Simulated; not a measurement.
# SrHgIr3: a trial structure relaxed, part 3 of 4

Where does SrHgIr3 go from the start given, cubic perovskite type (Pm-3m, No. 221)?

DFT PBE, scalar-relativistic, plane waves, PAW.

## (8) Random kick, then relaxation (candidate A)

Atoms are moved at random (σ = 0.05 Å a coordinate) and the cell is strained at random by about 1.5 %.

File input.yaml:

```yaml
crystal:
  lattice:
    - [5.0166745613, -0.0199340754, 0.0952696975]
    - [-0.0199340754, 4.9924867619, -0.0689322623]
    - [0.0952696975, -0.0689322623, 5.0452148454]
  atoms:
    - { symbol: Sr, position: [0.0072295032, -0.0027936884, -0.0122984248] }
    - { symbol: Hg, position: [0.488549633, 0.5018343266, 0.5075827868] }
    - { symbol: Ir, position: [-0.0124799808, 0.5048374273, 0.4970804669] }
    - { symbol: Ir, position: [0.5185889479, 0.0064497554, 0.5029646362] }
    - { symbol: Ir, position: [0.4981118967, 0.4896721792, 0.0046705349] }
basis:
  ecutwfc: 420
kpoints:
  mp_grid: { grid: [6, 6, 6] }
hamiltonian:
  xc: pbe
scf:
  occupations: { method: gaussian, width: 0.1 }
output:
  forces: true
  stress: true
  eigenvalues: true
relax:
  adjacent_minimum: "off"
  f_tol: 0.015
  max_steps: 120
  cell: { stress_tol: 0.15 }
```

Run with:

```
dft run input.yaml --threads 1 --pin off --max-ram 2560MiB --backend cpu --events-out ev --progress --plain --runs-dir out
```

Output:

```text
Warning: RAYON_NUM_THREADS=1 ignored (pool sized by the plan → 1); use --threads N
Engine: dft, x86_64-unknown-linux-gnu
Pseudopotentials: kind: paw
Pseudopotential: Sr, paw, valence charge 10, recommended cutoff 420 eV (normal), Sr.paw
Pseudopotential: Hg, paw, valence charge 20, recommended cutoff 420 eV (normal), Hg.paw
Pseudopotential: Ir, paw, valence charge 17, recommended cutoff 420 eV (normal), Ir.paw
Functional definition: PBE
  parameter kappa = 0.804
  parameter beta = 0.06672455060314922
  exchange = pbe_x(kappa = kappa, mu = beta*pi^2/3)
  correlation = pbe_c(beta = beta)
Crystal: 5 atoms, lattice volume = 126.290 Å³
Basis set: ecut = 420 eV, 2477 PW (Γ), exchange–correlation on 72×72×72 points (8 copies of the dense FFT grid, shifted against one another)
Bands: 49, of which v1, the nominal top of the filled ones, is band 41 counted from 1 (40 counted from 0)
Symmetry: 1 space group operations
Space group: P1 (ITA 1), of the structure as read, at distance tolerance 5.0e-5 Å
k-points: 112 of 216 (time reversal used)
Non-local potential: Sr, projectors of the file, l = 0: 3, l = 1: 2, l = 2: 2
Non-local potential: Hg, projectors of the file, l = 0: 3, l = 1: 2, l = 2: 2, l = 3: 1
Non-local potential: Ir, projectors of the file, l = 0: 3, l = 1: 2, l = 2: 2, l = 3: 1
PAW form: soft (Blöchl's): semilocal exchange-correlation on the pseudo side does not see the compensation charge
PAW one-centre angular grid: Sr, 110 points (default); XC on 64 Gauss nodes
PAW one-centre angular grid: Hg, 590 points (default); XC on 64 Gauss nodes
PAW one-centre angular grid: Ir, 590 points (default); XC on 64 Gauss nodes
Initial density: superposition of atomic densities (neutral atoms: chi_scale 0, normalization atom), corrected by the library's trained network
Initial wavefunctions: pseudopotential atomic-orbital guess
Functional: x = pbe(κ = 0.804, μ = 0.2195149727645171), c = pbe(β = 0.06672455060314922)
SCF iter   1: F=—  HF=-53156.246307 eV  |F-HF|=—  |Δ(HF+E_count)|=         —  Δρ=1.17e-2  dr2=1.55e-1  ethr=1.77e-3  ⟨swp⟩=7.0  Hψ=21608  notcnv=0  defer=37
preconditioner: auto → Kerker (q_TF=auto, 2.534 Å⁻¹)  [metal: Δε(μ)=0.001 eV  Ē_g=7.880 eV  σ=0.100 eV  W_gap=0.01  n_scr=32 (ndim 8)  ℏωp=22.7 eV  f_vac=0.000  D(μ)=10.87/eV (n_scr^D=130)]
SCF iter   2: F=—  HF=-53156.230585 eV  |F-HF|=—  |Δ(HF+E_count)|=   1.57e-2  Δρ=5.33e-3  dr2=4.23e-2  ethr=1.92e-4  ⟨swp⟩=1.0  Hψ=6390  notcnv=0  defer=50
SCF iter   3: F=—  HF=-53156.222201 eV  |F-HF|=—  |Δ(HF+E_count)|=   8.38e-3  Δρ=1.43e-3  dr2=6.61e-3  ethr=5.22e-5  ⟨swp⟩=2.2  Hψ=6779  notcnv=0  defer=50
SCF iter   4: F=—  HF=-53156.220914 eV  |F-HF|=—  |Δ(HF+E_count)|=   1.29e-3  Δρ=5.49e-4  dr2=1.44e-3  ethr=8.16e-6  ⟨swp⟩=1.9  Hψ=6115  notcnv=0  defer=50
SCF iter   5: F=—  HF=-53156.220600 eV  |F-HF|=—  |Δ(HF+E_count)|=   3.14e-4  Δρ=2.54e-4  dr2=1.75e-4  ethr=1.78e-6  ⟨swp⟩=2.0  Hψ=6457  notcnv=0  defer=50
SCF iter   6: F=—  HF=-53156.220570 eV  |F-HF|=—  |Δ(HF+E_count)|=   3.04e-5  Δρ=7.52e-5  dr2=1.45e-5  ethr=2.16e-7  ⟨swp⟩=2.0  Hψ=6709  notcnv=0  defer=50
SCF iter   7: F=—  HF=-53156.220562 eV  |F-HF|=—  |Δ(HF+E_count)|=   7.51e-6  Δρ=3.71e-5  dr2=1.37e-6  ethr=1.79e-8  ⟨swp⟩=2.0  Hψ=7885  notcnv=0  defer=58
SCF iter   8: F=—  HF=-53156.220562 eV  |F-HF|=—  |Δ(HF+E_count)|=   1.32e-7  Δρ=1.15e-5  dr2=1.52e-7  ethr=1.69e-9  ⟨swp⟩=2.4  Hψ=8657  notcnv=0  defer=58
SCF iter   9: F=-53156.220562 eV  HF=-53156.220562 eV  |F-HF|=2.96e-9  |Δ(HF+E_count)|=   2.84e-8  Δρ=2.86e-6  dr2=1.38e-8  ethr=1.23e-10  ⟨swp⟩=10.2  Hψ=22816  notcnv=0
SCF 1 converged in 9 iterations: F = -53156.220562 eV  dr2 = 1.38e-8
relax step   1: F+E_penalty+E_count = -53156.22056194 eV  Δ(F+E_penalty+E_count) = +0.000e0 eV  max|allowed force component| = 9.123e-1 eV/Å  Δτ_max = 0.0000 Å  P = -0.933 GPa  Ω = 126.290 Å³  (9 SCF iters, dr2 threshold 1.00e-7 eV, accepted)
Crystal: 5 atoms, lattice volume = 123.304 Å³
Basis set: ecut = 420 eV, 2403 PW (Γ), exchange–correlation on 72×72×72 points (8 copies of the dense FFT grid, shifted against one another)
Initial density: handed on by an earlier stage of this run
Initial wavefunctions: those handed on with the density
iter 1 solved again at ethr=2.80e-4 eV; its pass at ethr=3.10e-3 eV (dr2=2.27e-1 eV) is discarded
SCF iter   1: F=—  HF=-53157.110361 eV  |F-HF|=—  |Δ(HF+E_count)|=         —  Δρ=1.80e-2  dr2=2.29e-1  ethr=2.80e-4  ⟨swp⟩=1.2  Hψ=26767  notcnv=0
preconditioner: auto → Kerker (q_TF=auto, 2.544 Å⁻¹)  [metal: Δε(μ)=0.004 eV  Ē_g=7.882 eV  σ=0.100 eV  W_gap=0.02  n_scr=32 (ndim 8)  ℏωp=22.9 eV  f_vac=0.000  D(μ)=9.31/eV (n_scr^D=98)]
SCF iter   2: F=—  HF=-53157.080161 eV  |F-HF|=—  |Δ(HF+E_count)|=   3.02e-2  Δρ=9.65e-3  dr2=7.31e-2  ethr=2.80e-4  ⟨swp⟩=1.0  Hψ=5488  notcnv=0
SCF iter   3: F=—  HF=-53157.069541 eV  |F-HF|=—  |Δ(HF+E_count)|=   1.06e-2  Δρ=1.16e-3  dr2=2.46e-3  ethr=9.03e-5  ⟨swp⟩=2.0  Hψ=7488  notcnv=0
SCF iter   4: F=—  HF=-53157.069464 eV  |F-HF|=—  |Δ(HF+E_count)|=   7.67e-5  Δρ=4.23e-4  dr2=5.04e-4  ethr=3.04e-6  ⟨swp⟩=2.5  Hψ=8256  notcnv=0
SCF iter   5: F=—  HF=-53157.069389 eV  |F-HF|=—  |Δ(HF+E_count)|=   7.48e-5  Δρ=1.72e-4  dr2=6.44e-5  ethr=6.22e-7  ⟨swp⟩=2.4  Hψ=7482  notcnv=0
SCF iter   6: F=—  HF=-53157.069406 eV  |F-HF|=—  |Δ(HF+E_count)|=   1.71e-5  Δρ=6.57e-5  dr2=5.98e-6  ethr=7.94e-8  ⟨swp⟩=2.1  Hψ=7915  notcnv=0
SCF iter   7: F=—  HF=-53157.069406 eV  |F-HF|=—  |Δ(HF+E_count)|=   3.87e-7  Δρ=2.02e-5  dr2=7.36e-7  ethr=7.38e-9  ⟨swp⟩=2.4  Hψ=8711  notcnv=0
SCF iter   8: F=-53157.069406 eV  HF=-53157.069406 eV  |F-HF|=3.28e-8  |Δ(HF+E_count)|=   6.39e-8  Δρ=7.54e-6  dr2=9.22e-8  ethr=6.17e-10  ⟨swp⟩=6.6  Hψ=21093  notcnv=0
SCF 2 converged in 8 iterations: F = -53157.069406 eV  dr2 = 9.22e-8
relax step   2: F+E_penalty+E_count = -53157.06940601 eV  Δ(F+E_penalty+E_count) = -8.488e-1 eV  max|allowed force component| = 2.257e0 eV/Å  Δτ_max = 0.1949 Å  P = -1.313 GPa  Ω = 123.304 Å³  energy of the carried Pulay correction = +7.238e-4 eV  (8 SCF iters, dr2 threshold 5.00e-7 eV, accepted)
Crystal: 5 atoms, lattice volume = 120.546 Å³
Basis set: ecut = 420 eV, 2365 PW (Γ), exchange–correlation on 72×72×72 points (8 copies of the dense FFT grid, shifted against one another)
iter 1 solved again at ethr=3.74e-4 eV; its pass at ethr=3.10e-3 eV (dr2=3.03e-1 eV) is discarded
SCF iter   1: F=—  HF=-53158.642879 eV  |F-HF|=—  |Δ(HF+E_count)|=         —  Δρ=1.91e-2  dr2=3.07e-1  ethr=3.74e-4  ⟨swp⟩=1.2  Hψ=29266  notcnv=0
preconditioner: auto → Kerker (q_TF=auto, 2.553 Å⁻¹)  [metal: Δε(μ)=0.002 eV  Ē_g=8.006 eV  σ=0.100 eV  W_gap=0.01  n_scr=30 (ndim 8)  ℏωp=23.2 eV  f_vac=0.000  D(μ)=7.51/eV (n_scr^D=80)]
SCF iter   2: F=—  HF=-53158.605092 eV  |F-HF|=—  |Δ(HF+E_count)|=   3.78e-2  Δρ=1.03e-2  dr2=9.69e-2  ethr=3.74e-4  ⟨swp⟩=1.0  Hψ=5488  notcnv=0
SCF iter   3: F=—  HF=-53158.590596 eV  |F-HF|=—  |Δ(HF+E_count)|=   1.45e-2  Δρ=1.14e-3  dr2=2.98e-3  ethr=1.20e-4  ⟨swp⟩=2.0  Hψ=6956  notcnv=0
SCF iter   4: F=—  HF=-53158.590242 eV  |F-HF|=—  |Δ(HF+E_count)|=   3.53e-4  Δρ=3.92e-4  dr2=5.00e-4  ethr=3.68e-6  ⟨swp⟩=2.2  Hψ=6924  notcnv=0
SCF iter   5: F=—  HF=-53158.590160 eV  |F-HF|=—  |Δ(HF+E_count)|=   8.25e-5  Δρ=1.77e-4  dr2=4.92e-5  ethr=6.18e-7  ⟨swp⟩=2.0  Hψ=7323  notcnv=0
SCF iter   6: F=—  HF=-53158.590145 eV  |F-HF|=—  |Δ(HF+E_count)|=   1.51e-5  Δρ=5.63e-5  dr2=4.77e-6  ethr=6.07e-8  ⟨swp⟩=2.2  Hψ=8080  notcnv=0
SCF iter   7: F=-53158.590145 eV  HF=-53158.590145 eV  |F-HF|=1.26e-7  |Δ(HF+E_count)|=   1.03e-7  Δρ=1.65e-5  dr2=4.97e-7  ethr=6.17e-10  ⟨swp⟩=5.8  Hψ=24676  notcnv=0
SCF 3 converged in 7 iterations: F = -53158.590145 eV  dr2 = 4.97e-7
relax step   3: F+E_penalty+E_count = -53158.59014455 eV  Δ(F+E_penalty+E_count) = -1.521e0 eV  max|allowed force component| = 2.268e0 eV/Å  Δτ_max = 0.1998 Å  P = -3.708 GPa  Ω = 120.546 Å³  energy of the carried Pulay correction = +1.408e-3 eV  (7 SCF iters, dr2 threshold 5.00e-7 eV, accepted)
[... from here on, the SCF cycles and remarks between the steps are left out ...]
relax step   4: F+E_penalty+E_count = -53160.21871559 eV  Δ(F+E_penalty+E_count) = -1.629e0 eV  max|allowed force component| = 1.989e0 eV/Å  Δτ_max = 0.1949 Å  P = -3.082 GPa  Ω = 115.565 Å³  energy of the carried Pulay correction = +2.684e-3 eV  (7 SCF iters, dr2 threshold 5.00e-7 eV, accepted)
relax step   5: F+E_penalty+E_count = -53161.52334669 eV  Δ(F+E_penalty+E_count) = -1.305e0 eV  max|allowed force component| = 1.374e0 eV/Å  Δτ_max = 0.1950 Å  P = +0.613 GPa  Ω = 111.108 Å³  energy of the carried Pulay correction = +3.870e-3 eV  (7 SCF iters, dr2 threshold 5.00e-7 eV, accepted)
relax step   6: F+E_penalty+E_count = -53162.44806236 eV  Δ(F+E_penalty+E_count) = -9.247e-1 eV  max|allowed force component| = 8.118e-1 eV/Å  Δτ_max = 0.1951 Å  P = +3.359 GPa  Ω = 109.339 Å³  energy of the carried Pulay correction = +4.354e-3 eV  (8 SCF iters, dr2 threshold 5.00e-7 eV, accepted)
relax step   7: F+E_penalty+E_count = -53162.97557836 eV  Δ(F+E_penalty+E_count) = -5.275e-1 eV  max|allowed force component| = 9.425e-1 eV/Å  Δτ_max = 0.2000 Å  P = +1.804 GPa  Ω = 109.580 Å³  energy of the carried Pulay correction = +4.287e-3 eV  (7 SCF iters, dr2 threshold 5.00e-7 eV, accepted)
relax step   8: F+E_penalty+E_count = -53163.31512283 eV  Δ(F+E_penalty+E_count) = -3.395e-1 eV  max|allowed force component| = 4.912e-1 eV/Å  Δτ_max = 0.1952 Å  P = +0.474 GPa  Ω = 109.878 Å³  energy of the carried Pulay correction = +4.206e-3 eV  (7 SCF iters, dr2 threshold 5.00e-7 eV, accepted)
relax step   9: F+E_penalty+E_count = -53163.38042931 eV  Δ(F+E_penalty+E_count) = -6.531e-2 eV  max|allowed force component| = 8.036e-1 eV/Å  Δτ_max = 0.1797 Å  P = +2.160 GPa  Ω = 108.975 Å³  energy of the carried Pulay correction = +4.454e-3 eV  (7 SCF iters, dr2 threshold 5.00e-7 eV, accepted)
relax step  10: F+E_penalty+E_count = -53163.05103662 eV  Δ(F+E_penalty+E_count) = +3.294e-1 eV  max|allowed force component| = 2.271e0 eV/Å  Δτ_max = 0.1800 Å  P = +6.608 GPa  Ω = 108.395 Å³  energy of the carried Pulay correction = +4.615e-3 eV  (7 SCF iters, dr2 threshold 5.00e-7 eV, rejected (line search))
relax step  11: F+E_penalty+E_count = -53163.43996304 eV  Δ(F+E_penalty+E_count) = -5.953e-2 eV  max|allowed force component| = 1.459e-1 eV/Å  Δτ_max = 0.0900 Å  P = +0.299 GPa  Ω = 110.068 Å³  energy of the carried Pulay correction = +4.154e-3 eV  (11 SCF iters, accepted)
relax step  12: F+E_penalty+E_count = -53163.44283102 eV  Δ(F+E_penalty+E_count) = -2.868e-3 eV  max|allowed force component| = 1.382e-1 eV/Å  Δτ_max = 0.0613 Å  P = -1.258 GPa  Ω = 111.903 Å³  energy of the carried Pulay correction = +3.655e-3 eV  (7 SCF iters, dr2 threshold 5.00e-7 eV, accepted)
relax step  13: F+E_penalty+E_count = -53163.45365998 eV  Δ(F+E_penalty+E_count) = -1.083e-2 eV  max|allowed force component| = 6.494e-2 eV/Å  Δτ_max = 0.0320 Å  P = +0.242 GPa  Ω = 110.529 Å³  energy of the carried Pulay correction = +4.028e-3 eV  (6 SCF iters, dr2 threshold 5.00e-7 eV, accepted)
relax step  14: F+E_penalty+E_count = -53163.45511026 eV  Δ(F+E_penalty+E_count) = -1.450e-3 eV  max|allowed force component| = 1.592e-2 eV/Å  Δτ_max = 0.0119 Å  P = +0.007 GPa  Ω = 110.659 Å³  energy of the carried Pulay correction = +3.992e-3 eV  (6 SCF iters, dr2 threshold 4.60e-7 eV, accepted)
relax step  15: F+E_penalty+E_count = -53163.45521171 eV  Δ(F+E_penalty+E_count) = -1.014e-4 eV  max|allowed force component| = 4.525e-3 eV/Å  Δτ_max = 0.0032 Å  P = +0.001 GPa  Ω = 110.675 Å³  energy of the carried Pulay correction = +3.988e-3 eV  (6 SCF iters, dr2 threshold 1.58e-8 eV, accepted)
Basis set: ecut = 420 eV, 2149 PW (Γ), exchange–correlation on 80×64×60 points (8 copies of the dense FFT grid, shifted against one another)
Initial wavefunctions: pseudopotential atomic-orbital guess (no wavefunctions were taken with the density)
iter 1 solved again at ethr=1.17e-5 eV; its pass at ethr=3.10e-3 eV (dr2=9.44e-3 eV) is discarded
SCF iter   1: F=—  HF=-53163.450900 eV  |F-HF|=—  |Δ(HF+E_count)|=         —  Δρ=5.70e-4  dr2=3.49e-5  ethr=1.17e-5  ⟨swp⟩=2.8  Hψ=32052  notcnv=0
eigensolver tolerance schedule: the retry pair's looser diagonalisation over-reported the residual by 269.58 of it (diagonalisation noise at an unbounded share of the residual, at the tolerance the schedule requests for it); recorded, not acted on — ethr = c·dr2/N_el stays at c = 1.0e-1
preconditioner: auto → Kerker (q_TF=auto, 2.590 Å⁻¹)  [metal: Δε(μ)=0.030 eV  Ē_g=8.555 eV  σ=0.100 eV  W_gap=0.17  n_scr=28 (ndim 8)  ℏωp=24.2 eV  f_vac=0.005  D(μ)=2.50/eV (n_scr^D=18)]
SCF iter   2: F=—  HF=-53163.451575 eV  |F-HF|=—  |Δ(HF+E_count)|=   6.75e-4  Δρ=2.94e-4  dr2=8.73e-6  ethr=4.31e-8  ⟨swp⟩=2.6  Hψ=10854  notcnv=0
SCF iter   3: F=—  HF=-53163.451813 eV  |F-HF|=—  |Δ(HF+E_count)|=   2.38e-4  Δρ=2.18e-5  dr2=7.01e-8  ethr=1.08e-8  ⟨swp⟩=2.0  Hψ=9877  notcnv=0
SCF iter   4: F=—  HF=-53163.451813 eV  |F-HF|=—  |Δ(HF+E_count)|=   8.50e-9  Δρ=3.16e-6  dr2=4.65e-9  ethr=8.66e-11  ⟨swp⟩=2.0  Hψ=7554  notcnv=0
iter 5 did not close the SCF: its close was put off for the readings that it lacked (scf_convergence_deferred on its scf_iter line)
SCF iter   5: F=-53163.451813 eV  HF=-53163.451813 eV  |F-HF|=5.09e-11  |Δ(HF+E_count)|=   2.55e-9  Δρ=5.56e-7  dr2=4.21e-10  ethr=5.74e-12  ⟨swp⟩=2.6  Hψ=8538  notcnv=0
SCF iter   6: F=-53163.451813 eV  HF=-53163.451813 eV  |F-HF|=2.91e-11  |Δ(HF+E_count)|=  2.91e-11  Δρ=1.74e-7  dr2=9.84e-11  ethr=1.00e-12  ⟨swp⟩=3.2  Hψ=18951  notcnv=0
SCF 16 converged in 6 iterations: F = -53163.451813 eV  dr2 = 9.84e-11
relax step  16: F+E_penalty+E_count = -53163.45181302 eV  Δ(F+E_penalty+E_count) = +3.399e-3 eV  max|allowed force component| = 4.801e-3 eV/Å  Δτ_max = 0.0000 Å  P = +0.043 GPa  Ω = 110.675 Å³  stress off target by 1.15e-1 GPa  SCF on the basis re-selected at this cell (its energy is not comparable with the rows above)  (6 SCF iters)
basis re-selected at this cell: Δ(F+E_penalty+E_count) = +3.399e-3 eV, ΔP = +0.042 GPa vs the last step (what re-selecting the basis moved, of the pressure what is left beyond the Pulay correction that the steps carried, after the strain that the cell walked since its last selection, with what the two solves' SCF thresholds leave and, on support functions, any second-order correction that the steps lacked; it is no measure of the basis error at this ecutwfc). The dense FFT grid was sized anew with the basis: this SCF ran on 40×32×30 points, the steps before it on 36×36×36, so part of this shift can come from that change (see relax.cell in the input reference). This SCF's stress stands 1.15e-1 GPa from its target on what of the cell is left free (relax.cell.stress_tol is 1.50e-1 GPa) and its largest allowed force component is 4.80e-3 eV/Å (relax.f_tol is 1.50e-2 eV/Å): within both
SCF converged after 6 iterations
Free energy (F): -53163.451813 eV
Harris-Foulkes:  -53163.451813 eV  (|F-HF|=2.91e-11)
Internal energy: -53163.439340 eV  (E = F + TS)
E sigma→0 (E₀):  -53163.445576 eV
Entropy (-TS):   -0.012473 eV (-2.495 meV/atom)
Fermi energy:    15.036318 eV
--- Per-component energies (eV) ---
  E_band       = -1173.789705
  E_kinetic    = 2713.573317
  E_local      = -9377.267107  (includes V_loc(G=0)·N_el)
  E_nonlocal   = 495.160571
  E_hartree    = 3746.839878
  E_xc         = -1195.276569
  E_vxc        = -1321.286303  (∫ρ·V_xc dr)
  E_paw        = -40309.163638  (= ΣΔE_a)
  E_vpaw       = -1177.651602  (= ΣTr[D̂ρ^β])
  E_aug_tail   = 0.001123  (compensation charges beyond the density's cutoff)
  E_ewald      = -9237.306915
  E_smearing   = -0.012473  (= −TS)
  E_closure    = -0.000000  (closes the sum)
  Σ components = -53163.451813   (vs F -53163.451813, Δ=0.00e0)
--- Forces (eV/Å), atoms counted from 1 ---
  atom   1  Sr    -0.00204097    -0.00418578     0.00020159
  atom   2  Hg    -0.00227872     0.00178324    -0.00064503
  atom   3  Ir     0.00420101     0.00299910    -0.00049012
  atom   4  Ir    -0.00356483    -0.00480018     0.00154571
  atom   5  Ir     0.00368664     0.00420836    -0.00061235
  max |Σ_I F_I| component: 4.73e-6 eV/Å
--- Stress (GPa, compression-positive) ---
        0.112438      -0.009920      -0.012065
       -0.009920      -0.004209       0.000186
       -0.012065       0.000186       0.020234
  P = ⅓ Tr σ = 0.0428 GPa (0.428 kbar)
--- Band table (eV; the first three rows and the last of 112) ---
  k-point 0: bands = ["-100.2965", "-77.2054", "-77.1239", "-76.8276", "-48.7423", "-48.7239", "-48.7171", "-34.7008", "-34.3739", "-34.0793", "-33.8832", "-33.8809", "-33.7902", "-33.6743", "-33.5648", "-33.5435", "-19.9267", "-2.0375", "-1.9689", "-1.9494", "6.1008", "7.3998", "7.5254", "7.6118", "7.6317", "7.7994", "10.0436", "10.2947", "10.3986", "11.1371", "11.4135", "11.7693", "12.0983", "12.2426", "12.3770", "13.3893", "13.6497", "13.9574", "14.3543", "14.4534", "14.4993", "15.9035", "16.5044", "17.0437", "17.1789", "18.6190", "19.1585", "20.1933", "20.2521"]
  k-point 1: bands = ["-100.2965", "-77.2047", "-77.1239", "-76.8283", "-48.7423", "-48.7239", "-48.7171", "-34.7198", "-34.3271", "-34.0750", "-33.9266", "-33.8660", "-33.7896", "-33.7112", "-33.5525", "-33.5232", "-19.9255", "-2.0361", "-2.0027", "-1.9467", "6.2448", "7.4009", "7.4982", "7.6274", "7.7726", "7.8029", "9.9980", "10.1835", "10.3716", "10.8891", "11.6634", "11.9985", "12.1661", "12.3171", "12.5299", "13.0526", "13.4980", "13.7930", "14.1572", "14.6129", "15.2225", "15.7436", "15.9888", "16.6194", "17.0179", "18.7880", "19.0680", "19.7831", "20.3838"]
  k-point 2: bands = ["-100.2965", "-77.2033", "-77.1239", "-76.8298", "-48.7423", "-48.7239", "-48.7172", "-34.7492", "-34.2262", "-34.0751", "-33.9660", "-33.8645", "-33.8142", "-33.7710", "-33.5440", "-33.4811", "-19.9231", "-2.0688", "-2.0331", "-1.9412", "6.5202", "7.3753", "7.4700", "7.6713", "7.7796", "8.2382", "9.6840", "10.0569", "10.5185", "10.7631", "11.7715", "12.0341", "12.1391", "12.4762", "12.6959", "12.9795", "13.2797", "13.4831", "14.2327", "14.4608", "15.2767", "15.8864", "15.9334", "16.3251", "16.9539", "17.8917", "19.0376", "19.9297", "20.1637"]
  k-point 111: bands = ["-100.2965", "-77.1836", "-77.1431", "-76.8305", "-48.7420", "-48.7238", "-48.7172", "-34.5597", "-34.3012", "-34.1212", "-33.9840", "-33.9156", "-33.8789", "-33.7284", "-33.5399", "-33.4730", "-19.9202", "-2.0768", "-2.0719", "-1.9472", "7.4388", "7.4419", "7.6338", "7.7555", "7.8904", "8.9711", "9.5021", "9.9721", "10.1294", "11.0539", "11.0844", "11.3397", "12.0535", "12.0864", "12.5315", "12.5589", "13.0652", "13.6842", "14.0571", "14.1408", "15.3449", "15.7423", "16.6877", "16.8019", "16.8917", "17.0009", "17.2019", "20.3779", "20.6448"]
--- Relaxed structure (15 steps of the walk, 14 accepted, 1 SCFs on fresh bases) ---
  F+E_penalty+E_count = -53163.45181302 eV   max|allowed force component| = 4.801e-3 eV/Å   (the final SCF, on the basis selected at the relaxed cell)
  cell:  # Å, volume = 110.6749 Å³
    - [5.48645436096692, -0.020018166008003654, -0.011324767728260243]
    - [-0.023103452994387607, 4.6580164935654595, 0.0023992421010354467]
    - [0.010823742794743088, -0.0024918908139853757, 4.330736852058977]
  atoms:
    - { symbol: Sr, position: [0.11057675141617301, 0.005815209585098002, -9.582160352732236e-6] }
    - { symbol: Hg, position: [0.30148613121832696, 0.5330660424505206, 0.5000049340709302] }
    - { symbol: Ir, position: [-0.18809873396039192, 0.5692726610364754, 0.5000070564199602] }
    - { symbol: Ir, position: [0.6475259751784562, 0.05424379339798349, 0.49997131479895723] }
    - { symbol: Ir, position: [0.6285098761474358, 0.33760229362992306, 2.627687050519613e-5] }
```

Wall time 8.7 min (1 thread of Intel Xeon 6975P-C (Granite Rapids), shared host); peak memory 0.83 GiB.

The steps of the relaxation:

```csv
step,energy from step 1 (eV/cell),largest force component (eV/Å),pressure (GPa),volume (Å³)
1,0.0000,0.9123,-0.93,126.29
2,-0.8488,2.2566,-1.31,123.30
3,-2.3696,2.2683,-3.71,120.55
4,-3.9982,1.9894,-3.08,115.56
5,-5.3028,1.3740,0.61,111.11
6,-6.2275,0.8118,3.36,109.34
7,-6.7550,0.9425,1.80,109.58
8,-7.0946,0.4912,0.47,109.88
9,-7.1599,0.8036,2.16,108.98
10,-6.8305,2.2712,6.61,108.40
11,-7.2194,0.1459,0.30,110.07
12,-7.2223,0.1382,-1.26,111.90
13,-7.2331,0.0649,0.24,110.53
14,-7.2345,0.0159,0.01,110.66
15,-7.2346,0.0045,0.00,110.67
16,-7.2313,0.0048,0.04,110.67
```

Step 1 is the start. Step 16 repeats the geometry before it on a plane-wave basis chosen anew for that cell, so its energy need not be comparable with the rows above. Step 10 was tried and not accepted.

|  | before | after | change |
| --- | --- | --- | --- |
| a (Å) | 5.018 | 5.487 | +9.3 % |
| b (Å) | 4.993 | 4.658 | -6.7 % |
| c (Å) | 5.047 | 4.331 | -14.2 % |
| α (°) | 91.58 | 90.00 | -1.7 % |
| β (°) | 87.83 | 89.97 | +2.4 % |
| γ (°) | 90.47 | 90.49 | 0.0 % |
| volume (Å³/atom) | 25.26 | 22.13 | -12.4 % |
| shortest distance (Å) | 2.479 | 2.440 | -1.6 % |
| space group (0.01 Å) | P1 | Pm | changed |

Change from the reference: -1467.1 meV/atom, -11.8 % in volume, space group Pm at a tolerance of 0.1 Å. It fell into a lower structure: the start was a saddle or a shallow minimum. That structure is relaxed properly next.

(Part 3 of 4 ends here.)
